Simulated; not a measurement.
# SmO5: a trial structure relaxed

Where does this trial cell of SmO5 go when cell and atoms are let free?

Method: DFT PBE, scalar-relativistic, plane waves, PAW; 4f electrons in the core of a trivalent norm-conserving potential.

2 further runs of the same task are left out: 1 that didn't finish, 1 set aside as unsound or not needed.

## 1. The structure to begin with

Symmetry: P4/mmm, No. 123, tetragonal system. Conventional cell: a = 4.199 Å, b = 4.199 Å, c = 4.690 Å, α = 90.00°, β = 90.00°, γ = 90.00°. Around Sm (site symmetry 4/mmm) lie 4 O at 1.58 Å. O (site symmetry m2m) is surrounded by 1 O at 1.05 Å and 1 Sm at 1.58 Å. Around O (site symmetry 4/mmm) lie 16 O at 3.19 Å.

As a file:

```xyz
6
Lattice="4.1988 0.0000 0.0000 0.0000 4.1988 0.0000 0.0000 0.0000 4.6896" Properties=species:S:1:pos:R:3 pbc="T T T"
Sm    2.0994    2.0994    2.3448
O     3.6748    2.0994    2.3448
O     0.5240    2.0994    2.3448
O     2.0994    3.6748    2.3448
O     2.0994    0.5240    2.3448
O     0.0000    0.0000    0.0000
```

Recipe of the guess: random cell by space group and Wyckoff sites (P4/mmm, No. 123). Its size is a rough estimate.

## 2. The guess as it stands, on a coarse mesh

The input, input.yaml:

```yaml
crystal:
  lattice:
    - [4.19878523, 0.0, 0.0]
    - [0.0, 4.19878523, 0.0]
    - [0.0, 0.0, 4.68962436]
  atoms:
    - { symbol: Sm, position: [0.5, 0.5, 0.5] }
    - { symbol: O, position: [0.87520587, 0.5, 0.5] }
    - { symbol: O, position: [0.12479413, 0.5, 0.5] }
    - { symbol: O, position: [0.5, 0.87520587, 0.5] }
    - { symbol: O, position: [0.5, 0.12479413, 0.5] }
    - { symbol: O, position: [0.0, 0.0, 0.0] }
basis:
  ecutwfc: 690
kpoints:
  mp_grid: { grid: [4, 4, 4] }
hamiltonian:
  xc: pbe
  pseudopotentials:
    kind: paw
    paw: { Sm: "pseudopotentials/pbe/nc/lanthanide_3plus/Sm.nc.paw" }
scf:
  occupations: { method: gaussian, width: 0.1 }
  lower_state_search: "off"
output:
  forces: true
  stress: true
  eigenvalues: true
```

The run is started by

```sh
dft run input.yaml --threads 1 --pin off --max-ram 2560MiB --backend cpu --events-out ev --progress --plain --runs-dir out
```

Output, cut to the lines that bear on the results:

```text
Warning: RAYON_NUM_THREADS=1 ignored (pool sized by the plan → 1); use --threads N
Sm: read from a norm-conserving record beside PAW files; such a site has no one-centre terms, and under a hybrid no exact exchange with its core (scaled_semilocal), whatever hamiltonian.pseudopotentials.frozen_core_exchange says
[...]
Pseudopotentials: kind: paw
Pseudopotential: Sm, nc, valence charge 11, recommended cutoff 680.284656 eV (normal), <dir>
Pseudopotential: O, paw, valence charge 6, recommended cutoff 420 eV (normal), O.paw
Functional definition: PBE
[...]
Crystal: 6 atoms, lattice volume = 82.677 Å³
Basis set: ecut = 690 eV, 3405 PW (Γ), exchange–correlation on 72×72×90 points (8 copies of the dense FFT grid, shifted against one another)
[...]
Free energy (F): -3879.636328 eV
[...]
E sigma→0 (E₀):  -3879.602642 eV
Entropy (-TS):   -0.067373 eV (-11.229 meV/atom)
Fermi energy:    5.735321 eV
[...]
--- Forces (eV/Å), atoms counted from 1 ---
  atom   1  Sm     0.00000000    -0.00000000    -0.00000000
  atom   2  O     -3.67381085     0.00000000    -0.00000000
  atom   3  O      3.67381085     0.00000000     0.00000000
  atom   4  O     -0.00000000    -3.67381085     0.00000000
  atom   5  O      0.00000000     3.67381085    -0.00000000
  atom   6  O     -0.00000000     0.00000000     0.00000000
[...]
--- Stress (GPa, compression-positive) ---
      283.525412      -0.000000       0.000000
       -0.000000     283.525412       0.000000
        0.000000       0.000000      -5.139642
  P = ⅓ Tr σ = 187.3037 GPa (1873.037 kbar)
--- Band table (eV; the first three rows and the last of 18) ---
[... band rows left out ...]
[...]
```

Run time: 12 s. Hardware: 1 thread of Arm Neoverse V1, shared host; peak memory 0.35 GiB.

The probe gives pressure 187.3 GPa, largest force 3.67 eV/Å, gap on this mesh none (metal). A guess like this is first relaxed loosely on the coarse mesh.

[end of part 1 of 3]
